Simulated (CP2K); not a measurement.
# CHClNSi (SMILES N#C[SiH]Cl) at PM6

Aim: the energy change on altering one bond length of CHClNSi at PM6, from 2 runs. 

The calculation is run with CP2K 2026.2.

1 further run of the same task is left out (set aside as unsound or not needed).

## Step 1: Starting point

CHClNSi has 5 atoms, charge 0, and is taken as a doublet. SMILES: `N#C[SiH]Cl`. Geometry: relaxed at PBE0-D4/def2-TZVP.

Bond lengths: N1–C2 1.154 Å, C2–Si3 1.834 Å, Si3–Cl4 2.035 Å, Si3–H5 1.481 Å. Angles: N1–C2–Si3 174.6°, C2–Si3–Cl4 109.0°, C2–Si3–H5 108.9°, Cl4–Si3–H5 110.9°.

## Step 2: Energy and forces at PM6

The input, calc.py:

```python
import numpy as np
from ase import Atoms
from ase.calculators.cp2k import CP2K

atoms = Atoms(['N', 'C', 'Si', 'Cl', 'H'],
              positions=[(-1.370200, 0.130500, -1.827500),
                         (-0.756100, 0.007500, -0.858000),
                         (0.105400, -0.310100, 0.730000),
                         (2.040100, -0.810700, 0.347000),
                         (0.030700, 0.909000, 1.567100)])
atoms.set_cell([19.4, 17.7, 19.4])
atoms.center()
template = """
&FORCE_EVAL
  METHOD Quickstep
  &DFT
    CHARGE 0
    MULTIPLICITY 2
    UKS T
    &QS
      METHOD PM6
      EPS_DEFAULT 1.0E-10
      &SE
        &COULOMB
          CUTOFF [angstrom] 50
          RC_RANGE [angstrom] 0
        &END COULOMB
        &EXCHANGE
          CUTOFF [angstrom] 50
          RC_RANGE [angstrom] 0
        &END EXCHANGE
      &END SE
    &END QS
    &POISSON
      PERIODIC NONE
      POISSON_SOLVER ANALYTIC
    &END POISSON
    &SCF
      SCF_GUESS ATOMIC
      EPS_SCF 1.0E-06
      MAX_SCF 100
      ADDED_MOS 2
      &DIAGONALIZATION
        ALGORITHM STANDARD
      &END DIAGONALIZATION
      &MIXING
        METHOD DIRECT_P_MIXING
        ALPHA 0.4
      &END MIXING
    &END SCF
    &PRINT
      &MOMENTS
        PERIODIC F
        REFERENCE COM
        MAX_MOMENT 1
      &END MOMENTS
      &MO ON
        ENERGIES T
        OCCUPATION_NUMBERS T
        NDIGITS 6
        &EACH
          QS_SCF 0
        &END EACH
        ADD_LAST NUMERIC
      &END MO
      &HIRSHFELD OFF
      &END HIRSHFELD
    &END PRINT
  &END DFT
  &SUBSYS
  &END SUBSYS
&END FORCE_EVAL
"""
calculator = CP2K(command="cp2k.psmp -s", label="run", inp=template, basis_set=None, basis_set_file=None, potential_file=None, pseudo_potential=None, xc=None, cutoff=None, max_scf=None, charge=None, uks=False,
            force_eval_method=None, print_level="LOW", poisson_solver=None, stress_tensor=False)
atoms.calc = calculator
e = atoms.get_potential_energy()
f = atoms.get_forces()
print(f"energy = {e:.6f} eV")
print("forces (eV/angstrom):")
for s, v in zip(atoms.get_chemical_symbols(), f):
    print(f"{s:2s} {v[0]:10.5f} {v[1]:10.5f} {v[2]:10.5f}")
```

On the command line:

```bash
$ OMP_NUM_THREADS=1 python calc.py
```

Log:

```text
energy = -641.999688 eV
forces (eV/angstrom):
N    -0.27475    0.13827   -0.63007
C    -0.20259   -0.11084    0.25702
Si    0.40094    0.35458    0.34596
Cl    0.25069   -0.22065    0.03791
H    -0.17429   -0.16134   -0.01082
```

run.out:

```text
CP2K| version string:                                       CP2K version 2026.2
 CP2K| Input file name                                                   run.inp

 GLOBAL| Basis set file name                                           BASIS_SET
 GLOBAL| Potential file name                                           POTENTIAL
 GLOBAL| Coordinate file name                                      __STD_INPUT__
 GLOBAL| Method name                                                        CP2K
 GLOBAL| Project name                                                        run
 GLOBAL| Run type                                                   ENERGY_FORCE
 GLOBAL| FFT library                                                       FFTW3
 GLOBAL| Diagonalization library                                       ScaLAPACK
 GLOBAL| Global print level                                                  LOW
 GLOBAL| Total number of message passing processes                             1
 GLOBAL| Number of threads for this process                                    1
 GLOBAL| CPU model name                                                  UNKNOWN

 GENERATE|  Preliminary Number of Bonds generated:                             0
 GENERATE|  Achieved consistency in connectivity generation.

 *** WARNING in qs_kind_types.F:2264 :: Information provided in the input ***
[... 5 lines left out ...]
 *** WARNING in qs_kind_types.F:2264 :: Information provided in the input ***
[... 5 lines left out ...]
 *** WARNING in qs_kind_types.F:2264 :: Information provided in the input ***
[... 89 lines left out ...]
  *** SCF run converged in    23 steps ***
[... 9 lines left out ...]
  Heat of formation [kcal/mol]:                                29.17827128640390
[... 26 lines left out ...]
 SE_DIPOLE| Moment [a.u.]          -0.11336221      -0.06058722      -1.09950959
[... 1 line left out ...]
 SE_DIPOLE| Derivative [a.u.]       0.00000000       0.00000000       0.00000000
[... 27 lines left out ...]
 -------------------------------------------------------------------------------
```

Wall time 1.4 s (1 thread of Arm Neoverse N1, shared host); peak memory 0.14 GiB.

## Step 3: The distorted shape

The input, run.py:

```python
import numpy as np
from ase import Atoms
from ase.calculators.cp2k import CP2K

atoms = Atoms(['N', 'C', 'Si', 'Cl', 'H'],
              positions=[(-1.176723, 0.080438, -1.865801),
                         (-0.562623, -0.042562, -0.896301),
                         (0.298877, -0.360162, 0.691699),
                         (2.040100, -0.810700, 0.347000),
                         (0.224177, 0.858938, 1.528799)])
atoms.set_cell([19.2, 17.7, 19.4])
atoms.center()
inp = """
&FORCE_EVAL
 METHOD QUICKSTEP
 &DFT
  MULTIPLICITY 2
  UKS T
  &QS
   METHOD PM6
   EPS_DEFAULT 1.0E-10
   &SE
    &COULOMB
     CUTOFF [angstrom] 50
     RC_RANGE [angstrom] 0
    &END COULOMB
    &EXCHANGE
     CUTOFF [angstrom] 50
     RC_RANGE [angstrom] 0
    &END EXCHANGE
   &END SE
  &END QS
  &POISSON
   PERIODIC NONE
   POISSON_SOLVER ANALYTIC
  &END POISSON
  # self-consistent field
  &SCF
   SCF_GUESS ATOMIC
   EPS_SCF 1.0E-06
   MAX_SCF 100
   ADDED_MOS 2
   &DIAGONALIZATION
    ALGORITHM STANDARD
   &END DIAGONALIZATION
   &MIXING
    METHOD DIRECT_P_MIXING
    ALPHA 0.4
   &END MIXING
  &END SCF
  # extra output
  &PRINT
   &MOMENTS
    PERIODIC F
    REFERENCE COM
    MAX_MOMENT 1
   &END MOMENTS
   &MO ON
    ENERGIES T
    OCCUPATION_NUMBERS T
    NDIGITS 6
    &EACH
     QS_SCF 0
    &END EACH
    ADD_LAST NUMERIC
   &END MO
   &HIRSHFELD OFF
   &END HIRSHFELD
  &END PRINT
 &END DFT
 &SUBSYS
 &END SUBSYS
&END FORCE_EVAL
"""
calc = CP2K(command="cp2k.psmp -s", label="mol", inp=inp, basis_set=None, basis_set_file=None, potential_file=None, pseudo_potential=None, xc=None, cutoff=None, max_scf=None, charge=None, uks=False,
            force_eval_method=None, print_level="LOW", poisson_solver=None, stress_tensor=False)
atoms.calc = calc
print("E / eV:", round(atoms.get_potential_energy(), 6))
forces = atoms.get_forces()
print(np.array2string(forces, precision=5, suppress_small=True))
print("largest force / (eV/A): %.4f" % np.linalg.norm(forces, axis=1).max())
```

On the command line:

```bash
$ OMP_NUM_THREADS=1 python run.py
```

Log:

```text
E / eV: -641.535368
[[-0.24057  0.14302 -0.67479]
 [-0.49763 -0.09029  0.38559]
 [-3.39314  1.75044  0.98459]
 [ 4.59819 -1.60047 -0.70807]
 [-0.46686 -0.2027   0.01267]]
largest force / (eV/A): 4.9200
```

mol.out:

```text
CP2K| version string:                                       CP2K version 2026.2
 CP2K| Input file name                                                   mol.inp

 GLOBAL| Basis set file name                                           BASIS_SET
 GLOBAL| Potential file name                                           POTENTIAL
 GLOBAL| Coordinate file name                                      __STD_INPUT__
 GLOBAL| Method name                                                        CP2K
 GLOBAL| Project name                                                        mol
 GLOBAL| Run type                                                   ENERGY_FORCE
 GLOBAL| FFT library                                                       FFTW3
 GLOBAL| Diagonalization library                                       ScaLAPACK
 GLOBAL| Global print level                                                  LOW
 GLOBAL| Total number of message passing processes                             1
 GLOBAL| Number of threads for this process                                    1
 GLOBAL| CPU model name                                                  UNKNOWN

 GENERATE|  Preliminary Number of Bonds generated:                             0
 GENERATE|  Achieved consistency in connectivity generation.

 *** WARNING in qs_kind_types.F:2264 :: Information provided in the input ***
[... 5 lines left out ...]
 *** WARNING in qs_kind_types.F:2264 :: Information provided in the input ***
[... 5 lines left out ...]
 *** WARNING in qs_kind_types.F:2264 :: Information provided in the input ***
[... 88 lines left out ...]
  *** SCF run converged in    22 steps ***
[... 9 lines left out ...]
  Heat of formation [kcal/mol]:                                39.88572806226630
[... 26 lines left out ...]
 SE_DIPOLE| Moment [a.u.]          -0.49858534       0.09881724      -1.04077363
[... 1 line left out ...]
 SE_DIPOLE| Derivative [a.u.]       0.00000000       0.00000000       0.00000000
[... 27 lines left out ...]
 -------------------------------------------------------------------------------
```

It took 1.4 s on 1 thread of Arm Neoverse N1, shared host; peak memory 0.14 GiB.

## Step 4: Outcome

Level: PM6.

```
                                                           quantity          value
                                          first shape: total energy   -23.59306 Eh
                                         first shape: dipole moment         2.81 D
                    first shape: HOMO energy (highest over α and β)       -7.94 eV
                     first shape: LUMO energy (lowest over α and β)       -1.95 eV
                                     first shape: heat of formation  29.2 kcal/mol
                                      distorted shape: total energy   -23.57599 Eh
                                     distorted shape: dipole moment         2.94 D
                distorted shape: HOMO energy (highest over α and β)       -7.64 eV
                 distorted shape: LUMO energy (lowest over α and β)       -1.55 eV
                                 distorted shape: heat of formation  39.9 kcal/mol
energy change with the Si3–Cl4 bond shortened from 2.035 to 1.831 Å       0.464 eV
```

With the Si3–Cl4 bond shortened from 2.035 to 1.831 Å the energy rises by 0.46 eV (10.7 kcal/mol). The first shape isn't relaxed at this level, so the change isn't measured from a minimum.
